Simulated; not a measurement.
# CdS: response at fixed volumes, part 2 of 2

This session takes CdS and sets out to find the volume at zero pressure and see how it responds at chosen volumes.

DFT r2SCAN+D3(BJ), scalar-relativistic, plane waves, PAW. This is a trial structure built by rule; it need not be a known or stable form of this composition.

**6. Elastic constants at 1.000 V0**

input.yaml reads:

```yaml
crystal:
  lattice:
    - [3.3698, 0.0, 0.0]
    - [0.0, 3.3698, 0.0]
    - [0.0, 0.0, 3.3698]
  atoms:
    - { symbol: Cd, position: [0.0, 0.0, 0.0] }
    - { symbol: S, position: [0.5, 0.5, 0.5] }
basis:
  ecutwfc: 500
kpoints:
  mp_grid: { grid: [12, 12, 12] }
hamiltonian:
  xc: r2scan
  dispersion: d3bj
scf:
  occupations: { method: fermi_dirac, width: 0.15 }
output:
  forces: true
  stress: true
  eigenvalues: true
elastic:
  mode: relaxed_ion
  amplitude: 0.005
```

Launch:

```
dft run input.yaml --threads 1 --pin off --max-ram 2560MiB --backend cpu --events-out ev --progress --plain --runs-dir out
```

Standard output (excerpt; [...] marks lines left out):

```text
Warning: the engine holds no damping parameters fitted to this dispersion correction and functional, so the run takes those fitted to r2scan beside the three-body term, which d3bj leaves out (hamiltonian.dispersion, under Limitations)
Warning: RAYON_NUM_THREADS=1 ignored (pool sized by the plan → 1); use --threads N
band count auto-derived: 18 (N_el = 26.0; filled up to band 13; 17 by the electrons, moments and atoms)
[...]
Pseudopotentials: kind: paw
Pseudopotential: Cd, paw, valence charge 20, recommended cutoff 500 eV (meta_gga), Cd.paw
Pseudopotential: S, paw, valence charge 6, recommended cutoff 500 eV (meta_gga), S.paw
Functional definition: r2SCAN
[...]
Crystal: 2 atoms, lattice volume = 38.266 Å³
Basis set: ecut = 500 eV, 949 PW (Γ), exchange–correlation on 100×100×100 points (64 copies of the dense FFT grid, shifted against one another)
Bands: 18, of which v1, the nominal top of the filled ones, is band 13 counted from 1 (12 counted from 0)
Symmetry: 48 space group operations
[...]
    -5.000e-3      -0.1773       -9174.7281166       5   60618    984   relax 0 steps, max|allowed force component| 2.37e-30 eV/Å
     5.000e-3       1.1883       -9174.7269058       5   53618    996   relax 0 steps, max|allowed force component| 5.92e-31 eV/Å
     1.000e-2       1.8690       -9174.7250819       8   63080   1000   relax 0 steps, max|allowed force component| 2.37e-30 eV/Å
  strain η (Voigt 23):  stress-route row diagonal C_44 = -27.94 GPa, energy-path curvature d²(F+E_count+ΔE)/dδ²/Ω₀ = -28.18 GPa
    cells at ±δ against ±2δ: C44 -27.93 and -27.91 GPa, apart by 0.06 % of the column's largest entry
         δ    σ_23 (GPa)             F (eV)   n_scf  n_hpsi   n_pw
    -1.000e-2       0.2791       -9174.7282558      10  123156    990   relax 0 steps, max|allowed force component| 1.41e-29 eV/Å
    -5.000e-3       0.1396       -9174.7280039       3   73321    992   relax 0 steps, max|allowed force component| 3.94e-31 eV/Å
     5.000e-3      -0.1396       -9174.7280039       3   71120    992   relax 0 steps, max|allowed force component| 9.86e-32 eV/Å
     1.000e-2      -0.2791       -9174.7282558       8  100492    990   relax 0 steps, max|allowed force component| 1.30e-29 eV/Å
```

Run time: 78 s. Hardware: 1 thread of Intel Xeon 6975P-C (Granite Rapids), shared host; peak memory 0.62 GiB.

The cell stands under -0.5 GPa, so these are stress–strain coefficients at that pressure.

**7. Single point at 0.950 V0**

Changes to input.yaml since step 6:

```diff
@@ -2,5 +2,5 @@
   lattice:
-    - [3.3698, 0.0, 0.0]
-    - [0.0, 3.3698, 0.0]
-    - [0.0, 0.0, 3.3698]
+    - [3.3126, 0.0, 0.0]
+    - [0.0, 3.3126, 0.0]
+    - [0.0, 0.0, 3.3126]
   atoms:
@@ -21,4 +21,5 @@
   eigenvalues: true
-elastic:
-  mode: relaxed_ion
-  amplitude: 0.005
+  write_density: true
+  write_potential: true
+  elf: true
+  volumetric_format: npy
```

Launch:

```
dft run input.yaml --threads 1 --pin off --max-ram 2560MiB --backend cpu --events-out ev --progress --plain --runs-dir out
```

Standard output:

```text
Warning: the engine holds no damping parameters fitted to this dispersion correction and functional, so the run takes those fitted to r2scan beside the three-body term, which d3bj leaves out (hamiltonian.dispersion, under Limitations)
Warning: RAYON_NUM_THREADS=1 ignored (pool sized by the plan → 1); use --threads N
[... 10 set-up lines as earlier in the session ...]
Crystal: 2 atoms, lattice volume = 36.350 Å³
Basis set: ecut = 500 eV, 925 PW (Γ), exchange–correlation on 100×100×100 points (64 copies of the dense FFT grid, shifted against one another)
Bands: 17, of which v1, the nominal top of the filled ones, is band 13 counted from 1 (12 counted from 0)
[... 1 set-up line as earlier in the session ...]
Space group: Pm-3m (ITA 221), of the structure as read, at distance tolerance 3.3e-5 Å
k-points: 84 of 1728
[... 10 set-up lines as earlier in the session ...]
SCF iter   1: F=—  HF=-9174.691911 eV  |F-HF|=—  |Δ(HF+E_count)|=         —  Δρ=1.11e-2  dr2=5.32e-2  dr2_τ=2.00e-2  ethr=1.77e-3  ⟨swp⟩=4.6  Hψ=6672  notcnv=0
preconditioner: auto → none  [metal: Δε(μ)=0.030 eV  Ē_g=13.562 eV  σ=0.150 eV  W_gap=0.05  n_scr=6 (ndim 8)  ℏωp=26.1 eV  f_vac=0.000  D(μ)=0.68/eV (n_scr^D=0)  sad-step TF]
SCF iter   2: F=—  HF=-9174.708519 eV  |F-HF|=—  |Δ(HF+E_count)|=   1.66e-2  Δρ=6.94e-3  dr2=2.12e-2  dr2_τ=8.68e-4  ethr=2.05e-4  ⟨swp⟩=1.4  Hψ=2147  notcnv=0
SCF iter   3: F=—  HF=-9174.707152 eV  |F-HF|=—  |Δ(HF+E_count)|=   1.37e-3  Δρ=7.47e-4  dr2=1.19e-4  dr2_τ=7.96e-6  ethr=8.14e-5  ⟨swp⟩=2.0  Hψ=1975  notcnv=0
SCF iter   4: F=—  HF=-9174.707300 eV  |F-HF|=—  |Δ(HF+E_count)|=   1.49e-4  Δρ=2.57e-4  dr2=3.33e-5  dr2_τ=1.43e-6  ethr=4.59e-7  ⟨swp⟩=2.0  Hψ=2205  notcnv=0
SCF iter   5: F=—  HF=-9174.707298 eV  |F-HF|=—  |Δ(HF+E_count)|=   2.60e-6  Δρ=1.72e-4  dr2=1.08e-5  dr2_τ=5.36e-7  ethr=1.28e-7  ⟨swp⟩=2.1  Hψ=2189  notcnv=0
SCF iter   6: F=—  HF=-9174.707295 eV  |F-HF|=—  |Δ(HF+E_count)|=   3.19e-6  Δρ=5.97e-5  dr2=1.43e-6  dr2_τ=3.18e-8  ethr=4.15e-8  ⟨swp⟩=2.3  Hψ=2083  notcnv=0
SCF iter   7: F=-9174.707294 eV  HF=-9174.707294 eV  |F-HF|=3.93e-8  |Δ(HF+E_count)|=   4.47e-7  Δρ=1.12e-5  dr2=4.18e-8  dr2_τ=5.11e-10  ethr=3.85e-10  ⟨swp⟩=5.8  Hψ=8326  notcnv=0
SCF 1 converged in 7 iterations: F = -9174.707294 eV  dr2 = 4.18e-8
SCF converged after 7 iterations
Free energy (F): -9174.707294 eV
Harris-Foulkes:  -9174.707294 eV  (|F-HF|=3.93e-8)
Internal energy: -9174.651468 eV  (E = F + TS)
E sigma→0 (E₀):  -9174.679381 eV
Entropy (-TS):   -0.055826 eV (-27.913 meV/atom)
Fermi energy:    12.303649 eV
--- Per-component energies (eV) ---
  E_band       = -420.065304
  E_kinetic    = 613.922407
  E_local      = -3324.093314  (includes V_loc(G=0)·N_el)
  E_nonlocal   = 64.562046
  E_hartree    = 1556.478839
  E_xc         = -260.491244
  E_vxc        = -340.239112  (∫ρ·V_xc dr)
  E_paw        = -4716.926563  (= ΣΔE_a)
  E_vpaw       = -568.439188  (= ΣTr[D̂ρ^β])
  E_aug_tail   = 0.000006  (compensation charges beyond the density's cutoff)
  E_vtau       = 21.279118  (kinetic-family band-sum trace: ∫τ·v_τ [+ j·A + Jᵃ·Aᵃ] dr)
  E_ewald      = -3107.026567
  E_disp       = -0.402540  (pairwise vdW)
  E_core_change = -0.674537  (= ΣΔE_core)
  E_smearing   = -0.055826  (= −TS)
  E_closure    = -0.000000  (closes the sum)
  Σ components = -9174.707294   (vs F -9174.707294, Δ=0.00e0)
--- Forces (eV/Å), atoms counted from 1 ---
  atom   1  Cd    -0.00000000    -0.00000000    -0.00000000
  atom   2  S      0.00000000    -0.00000000    -0.00000000
  max |Σ_I F_I| component: 6.05e-30 eV/Å
--- Stress (GPa, compression-positive) ---
        4.180360       0.000000      -0.000000
       -0.000000       4.180360       0.000000
       -0.000000       0.000000       4.180360
  P = ⅓ Tr σ = 4.1804 GPa (41.804 kbar)
--- Band table (eV; the first three rows and the last of 84) ---
  k-point 0: bands = ["-93.2715", "-53.4363", "-53.4363", "-53.4363", "-2.2792", "2.8280", "2.8280", "3.5128", "3.5128", "3.5128", "10.7981", "10.7981", "10.7981", "12.0579", "19.2104", "19.2104", "25.5612"]
  k-point 1: bands = ["-93.2715", "-53.4369", "-53.4363", "-53.4363", "-2.2141", "2.8333", "2.8527", "3.4887", "3.4887", "3.5150", "9.9699", "10.8808", "10.8808", "12.7417", "19.2362", "19.4873", "24.7036"]
  k-point 2: bands = ["-93.2714", "-53.4384", "-53.4362", "-53.4362", "-2.0264", "2.8479", "2.9153", "3.4244", "3.4244", "3.5212", "8.7214", "11.1138", "11.1138", "13.6254", "19.3104", "20.0743", "23.3323"]
  k-point 83: bands = ["-93.2705", "-53.4434", "-53.4434", "-53.4434", "0.7340", "2.6304", "2.6304", "2.6304", "3.7435", "3.7435", "9.9623", "9.9623", "9.9623", "14.1685", "14.1685", "14.1685", "15.9450"]
```

Run time: 4.4 s. Hardware: 1 thread of Intel Xeon 6975P-C (Granite Rapids), shared host; peak memory 0.47 GiB.

Density in a lattice plane of the grid's cell (edges 3.31 and 3.31 Å, at 0.000 of the third edge), which holds Cd.

Values in e/Å³, 12 rows by 12 columns:
```
19.05 13.70  5.47  1.28  0.31  0.12  0.09  0.12  0.31  1.28  5.47 13.70
 7.62  5.47  2.22  0.62  0.21  0.11  0.09  0.11  0.21  0.62  2.22  5.47
 1.73  1.28  0.62  0.27  0.14  0.10  0.09  0.10  0.14  0.27  0.62  1.28
 0.37  0.31  0.21  0.14  0.11  0.10  0.10  0.10  0.11  0.14  0.21  0.31
 0.12  0.12  0.11  0.10  0.10  0.11  0.11  0.11  0.10  0.10  0.11  0.12
 0.09  0.09  0.09  0.09  0.10  0.11  0.11  0.11  0.10  0.09  0.09  0.09
 0.12  0.12  0.11  0.10  0.10  0.11  0.11  0.11  0.10  0.10  0.11  0.12
 0.37  0.31  0.21  0.14  0.11  0.10  0.10  0.10  0.11  0.14  0.21  0.31
 1.73  1.28  0.62  0.27  0.14  0.10  0.09  0.10  0.14  0.27  0.62  1.28
 7.62  5.47  2.22  0.62  0.21  0.11  0.09  0.11  0.21  0.62  2.22  5.47
19.05 13.70  5.47  1.28  0.31  0.12  0.09  0.12  0.31  1.28  5.47 13.70
26.50 19.05  7.62  1.73  0.37  0.12  0.09  0.12  0.37  1.73  7.62 19.05
```
Columns run along the first of these edges and rows up along the second, over one cell in 12 and 12 even steps from the bottom left corner. Atoms in the plane (fractional): Cd at (0.00, 0.00).

ELF in the same plane.

Values, 12 rows by 12 columns:
```
0.79 0.68 0.50 0.32 0.15 0.09 0.08 0.09 0.15 0.32 0.50 0.68
0.55 0.50 0.39 0.23 0.12 0.09 0.08 0.09 0.12 0.23 0.39 0.50
0.36 0.32 0.23 0.13 0.09 0.08 0.09 0.08 0.09 0.13 0.23 0.32
0.18 0.15 0.12 0.09 0.08 0.08 0.08 0.08 0.08 0.09 0.12 0.15
0.09 0.09 0.09 0.08 0.08 0.08 0.07 0.08 0.08 0.08 0.09 0.09
0.08 0.08 0.08 0.09 0.08 0.07 0.07 0.07 0.08 0.09 0.08 0.08
0.09 0.09 0.09 0.08 0.08 0.08 0.07 0.08 0.08 0.08 0.09 0.09
0.18 0.15 0.12 0.09 0.08 0.08 0.08 0.08 0.08 0.09 0.12 0.15
0.36 0.32 0.23 0.13 0.09 0.08 0.09 0.08 0.09 0.13 0.23 0.32
0.55 0.50 0.39 0.23 0.12 0.09 0.08 0.09 0.12 0.23 0.39 0.50
0.79 0.68 0.50 0.32 0.15 0.09 0.08 0.09 0.15 0.32 0.50 0.68
0.92 0.79 0.55 0.36 0.18 0.09 0.08 0.09 0.18 0.36 0.55 0.79
```
Columns run along the first of these edges and rows up along the second, over one cell in 12 and 12 even steps from the bottom left corner. Atoms in the plane (fractional): Cd at (0.00, 0.00).

Both are smooth fields of the valence electrons: close to the nuclei they are not physical.

The highest ELF values outside the cores: 0.86 in the shell around S, 0.8 Å from S.

**8. Variant: xc pbesol, occupations.method tetrahedron, ecutwfc left out, width left out**

input.yaml reads:

```yaml
crystal:
  lattice:
    - [3.3126, 0.0, 0.0]
    - [0.0, 3.3126, 0.0]
    - [0.0, 0.0, 3.3126]
  atoms:
    - { symbol: Cd, position: [0.0, 0.0, 0.0] }
    - { symbol: S, position: [0.5, 0.5, 0.5] }
kpoints:
  mp_grid: { grid: [12, 12, 12] }
hamiltonian:
  xc: pbesol
  dispersion: d3bj
scf:
  occupations: { method: tetrahedron }
output:
  forces: true
  eigenvalues: true
  stress: true
```

Launch:

```
dft run input.yaml --threads 1 --pin off --max-ram 2560MiB --backend cpu --events-out ev --progress --plain --runs-dir out
```

Standard output (excerpt; [...] marks lines left out):

```text
Warning: output.forces, output.stress, relax.cell or npt_langevin: where a Kohn–Sham band that disperses or a degenerate level is filled in part under the method tetrahedron, the forces or the stress that this run publishes need not agree with its energy (scf.occupations.method in the [...]
Warning: RAYON_NUM_THREADS=1 ignored (pool sized by the plan → 1); use --threads N
[...]
[... 1 set-up line as earlier in the session ...]
Pseudopotential: Cd, paw, valence charge 20, recommended cutoff 420 eV (normal), Cd.paw
Pseudopotential: S, paw, valence charge 6, recommended cutoff 420 eV (normal), S.paw
Functional definition: PBEsol
[...]
Crystal: 2 atoms, lattice volume = 36.350 Å³
Basis set: ecut = 420 eV, 739 PW (Γ), exchange–correlation on 48×48×48 points (8 copies of the dense FFT grid, shifted against one another)
Bands: 17, of which v1, the nominal top of the filled ones, is band 13 counted from 1 (12 counted from 0)
[... 2 set-up lines as earlier in the session ...]
k-points: 84 of 1728
[...]
SCF iter   6: F=-9069.789075 eV  HF=-9069.789075 eV  |F-HF|=7.49e-9  |Δ(HF+E_count)|=   2.13e-5  Δρ=4.67e-6  dr2=1.05e-8  ethr=3.85e-10  ⟨swp⟩=2.9  Hψ=5448  notcnv=0
[...]
SCF converged after 6 iterations
Stability not checked: this state was not tested for a lower state beside it, because cold or Methfessel-Paxton smearing, or corrected tetrahedra, fill the levels in a way that the test cannot read (fill_not_monotonic; see scf.lower_state_search)
Free energy (F): -9069.789075 eV
[...]
E sigma→0 (E₀):  -9069.789075 eV
Entropy (-TS):   -0.000072 eV (-0.036 meV/atom)
Fermi energy:    12.159324 eV
[...]
--- Forces (eV/Å), atoms counted from 1 ---
  atom   1  Cd    -0.00000000     0.00000000     0.00000000
  atom   2  S      0.00000000    -0.00000000     0.00000000
[...]
--- Stress (GPa, compression-positive) ---
       -0.857075      -0.000000       0.000000
       -0.000000      -0.857075       0.000000
        0.000000       0.000000      -0.857075
  P = ⅓ Tr σ = -0.8571 GPa (-8.571 kbar)
--- Band table (eV; the first three rows and the last of 84) ---
  k-point 0: bands = ["-90.1433", "-51.2422", "-51.2422", "-51.2422", "-1.7391", "3.3110", "3.3110", "4.0281", "4.0281", "4.0281", "10.8553", "10.8553", "10.8553", "11.4783", "18.6658", "18.6658", "24.5584"]
[...]
```

It took 1.4 s on 1 thread of Intel Xeon 6975P-C (Granite Rapids), shared host; peak memory 0.38 GiB.

| run | ending | energy change | pressure (GPa) | gap (eV) | force (eV/Å) | cycles | time |
| --- | --- | --- | --- | --- | --- | --- | --- |
| step 7 | converged | - | 4.2 | 0.00 | 0.00 | 7 | 4.4 s |
| variant | converged | not comparable | -0.9 | 0.00 | 0.00 | 6 | 1.4 s |

After a change of functional the difference of the totals has no physical meaning; the pressure goes from 4.2 to -0.9 GPa. The smearing and cutoff changed too.

**9. Phonons at Γ at 0.950 V0**

Changes to input.yaml since step 7:

```diff
@@ -18,8 +18,5 @@
 output:
-  forces: true
-  stress: true
   eigenvalues: true
-  write_density: true
-  write_potential: true
-  elf: true
-  volumetric_format: npy
+phonons:
+  method: dfpt
+  eigenvectors: true
```

Launch:

```
dft run input.yaml --threads 1 --pin off --max-ram 2560MiB --backend cpu --events-out ev --progress --plain --runs-dir out
```

Standard output (excerpt; [...] marks lines left out):

```text
Warning: the engine holds no damping parameters fitted to this dispersion correction and functional, so the run takes those fitted to r2scan beside the three-body term, which d3bj leaves out (hamiltonian.dispersion, under Limitations)
Warning: RAYON_NUM_THREADS=1 ignored (pool sized by the plan → 1); use --threads N
[...]
[... 4 set-up lines as earlier in the session ...]
[...]
Crystal: 2 atoms, lattice volume = 36.350 Å³
Basis set: ecut = 500 eV, 925 PW (Γ), exchange–correlation on 125×125×125 points (125 copies of the dense FFT grid, shifted against one another)
Bands: 17, of which v1, the nominal top of the filled ones, is band 13 counted from 1 (12 counted from 0)
[... 1 set-up line as earlier in the session ...]
k-points: 196 of 1728 (irreducible under 8 space group operations, time reversal used)
[...]
SCF converged after 9 iterations
Free energy (F): -9174.707296 eV
[...]
E sigma→0 (E₀):  -9174.679384 eV
Entropy (-TS):   -0.055823 eV (-27.911 meV/atom)
Fermi energy:    12.303627 eV
[...]
--- Band table (eV; the first three rows and the last of 196) ---
  k-point 0: bands = ["-93.2711", "-53.4359", "-53.4359", "-53.4359", "-2.2793", "2.8282", "2.8282", "3.5131", "3.5131", "3.5131", "10.7981", "10.7981", "10.7981", "12.0579", "19.2104", "19.2104", "25.5612"]
[...]
--- Phonons (Γ-DFPT): 2 representative perturbations + reference, on 196 of 1728 k-points (Σ response iterations 14) ---
  k mesh reduced under 8 symmetry operations, with k and −k counted as one. Each operation leaves every solved perturbation unchanged. A smaller set is not considered because the functional reads the kinetic-energy density
  ASR residual: 4.405e-4 → 0.000e0 eV/Å²; symmetrization residual: 8.172e-6 eV/Å²
[...]
  ASR residual per site (eV/Å²): 6.09e-5 4.40e-4
  Γ frequencies (cm⁻¹): 0.00 0.00 0.00 69.70 69.70 69.70
  non-analytic LO–TO correction: not included (Born effective charges unavailable; polar crystals: no LO–TO splitting at Γ)
```

Wall time 60 s (1 thread of Intel Xeon 6975P-C (Granite Rapids), shared host); peak memory 1 GiB.

The optical modes at Γ, the three translations left out (i: imaginary):

| cm⁻¹ | THz | modes |
| --- | --- | --- |
| 70 | 2.09 | 3 |

Displacements in the lowest optical mode (70 cm⁻¹), eigenvector over the root of the mass, scaled so that the longest move is 1. It is one member of a degenerate level, so its direction within the level is arbitrary.

| atom | x | y | z |
| --- | --- | --- | --- |
| Cd1 | 0.00 | 0.04 | -0.28 |
| S2 | 0.00 | -0.15 | 0.99 |

**10. Elastic constants at 0.950 V0**

Changes to input.yaml since step 9:

```diff
@@ -18,5 +18,7 @@
 output:
+  forces: true
+  stress: true
   eigenvalues: true
-phonons:
-  method: dfpt
-  eigenvectors: true
+elastic:
+  mode: relaxed_ion
+  amplitude: 0.005
```

Launch:

```
dft run input.yaml --threads 1 --pin off --max-ram 2560MiB --backend cpu --events-out ev --progress --plain --runs-dir out
```

Standard output (excerpt; [...] marks lines left out):

```text
Warning: the engine holds no damping parameters fitted to this dispersion correction and functional, so the run takes those fitted to r2scan beside the three-body term, which d3bj leaves out (hamiltonian.dispersion, under Limitations)
Warning: RAYON_NUM_THREADS=1 ignored (pool sized by the plan → 1); use --threads N
band count auto-derived: 18 (N_el = 26.0; filled up to band 13; 17 by the electrons, moments and atoms)
[...]
[... 4 set-up lines as earlier in the session ...]
[...]
Crystal: 2 atoms, lattice volume = 36.350 Å³
Basis set: ecut = 500 eV, 925 PW (Γ), exchange–correlation on 100×100×100 points (64 copies of the dense FFT grid, shifted against one another)
Bands: 18, of which v1, the nominal top of the filled ones, is band 13 counted from 1 (12 counted from 0)
[... 1 set-up line as earlier in the session ...]
[...]
    -5.000e-3      -4.9828       -9174.7020951       5   55270    938   relax 0 steps, max|allowed force component| 3.94e-31 eV/Å
     5.000e-3      -3.3787       -9174.7115812       5   61220    944   relax 0 steps, max|allowed force component| 4.93e-32 eV/Å
     1.000e-2      -2.5768       -9174.7149584       8   61943    948   relax 0 steps, max|allowed force component| 1.18e-30 eV/Å
  strain η (Voigt 23):  stress-route row diagonal C_44 = -24.85 GPa, energy-path curvature d²(F+E_count+ΔE)/dδ²/Ω₀ = -22.74 GPa
    cells at ±δ against ±2δ: C44 -24.85 and -24.83 GPa, apart by 0.07 % of the column's largest entry
         δ    σ_23 (GPa)             F (eV)   n_scf  n_hpsi   n_pw
    -1.000e-2       0.2483       -9174.7075479      10  120577    942   relax 0 steps, max|allowed force component| 0.00e0 eV/Å
    -5.000e-3       0.1242       -9174.7073593       4   88375    942   relax 0 steps, max|allowed force component| 1.97e-31 eV/Å
     5.000e-3      -0.1242       -9174.7073593       4   75978    942   relax 0 steps, max|allowed force component| 7.89e-31 eV/Å
     1.000e-2      -0.2483       -9174.7075479       8   99912    942   relax 0 steps, max|allowed force component| 9.86e-32 eV/Å
```

Wall time 75 s (1 thread of Intel Xeon 6975P-C (Granite Rapids), shared host); peak memory 0.6 GiB.

The cell stands under 4.2 GPa, so these are stress–strain coefficients at that pressure.

**11. Volume by volume**

Pressures: 4.2, -0.5 GPa. Modes by rank, without the LO field; the k mesh follows the cell.

|  | 0.950 V0 | 1.000 V0 |
| --- | --- | --- |
| volume (Å³/atom) | 18.18 | 19.13 |
| gap on the mesh (eV) | 0.00 | 0.00 |
| mode 1 (cm⁻¹) | 70 | 44i |
| C11 (GPa) | 160 | 136 |
| C12 (GPa) | 73 | 53 |
| C44 (GPa) | -25 | -28 |
| B, Voigt (GPa) | 102 | 81 |

**12. Summary of results**

What follows sums up all 2 parts.

| quantity | value |
| --- | --- |
| reference volume V0, last point of the coarse search | 19.13 Å³/atom at -0.5 GPa |
| pressure, gap at 1.000 V0 | -0.5 GPa, none (metal) |
| optical modes at Γ at 1.000 V0 | 44i cm⁻¹ |
| C11, C12, C44 (relaxed-ion at 1.000 V0) | 136, 53, -28 GPa |
| pressure, gap at 0.950 V0 | 4.2 GPa, none (metal) |
| optical modes at Γ at 0.950 V0 | 70 cm⁻¹ |
| C11, C12, C44 (relaxed-ion at 0.950 V0) | 160, 73, -25 GPa |
| step 8, run with xc pbesol, occupations.method tetrahedron, ecutwfc left out, width left out (against step 7) | converged; the pressure goes from 4.2 to -0.9 GPa |

**Reading.** The structure is unstable at the zone centre at 1.000 V0: 3 of 3 optical modes are imaginary (lowest 44i cm⁻¹). A negative eigenvalue (-27.9 GPa) of the relaxed-ion tensor at 1.000 V0 marks a strain that the crystal does not resist. As the same cell has imaginary modes at Γ, these constants belong to a saddle point held by symmetry, not to a minimum. All optical modes at Γ at 0.950 V0 are real, so no distortion that keeps the cell lowers the energy to second order; that says nothing of other wave vectors. A negative eigenvalue (-24.9 GPa) of the relaxed-ion tensor at 0.950 V0 marks a strain that the crystal does not resist. From the smallest to the largest volume the highest mode goes from 70 to 44i cm⁻¹ and the lowest from 70 to 44i cm⁻¹. The final runs have no spin polarisation, so no magnetic state was tried and one may lie lower. For a metal these values are sensitive to the k mesh.
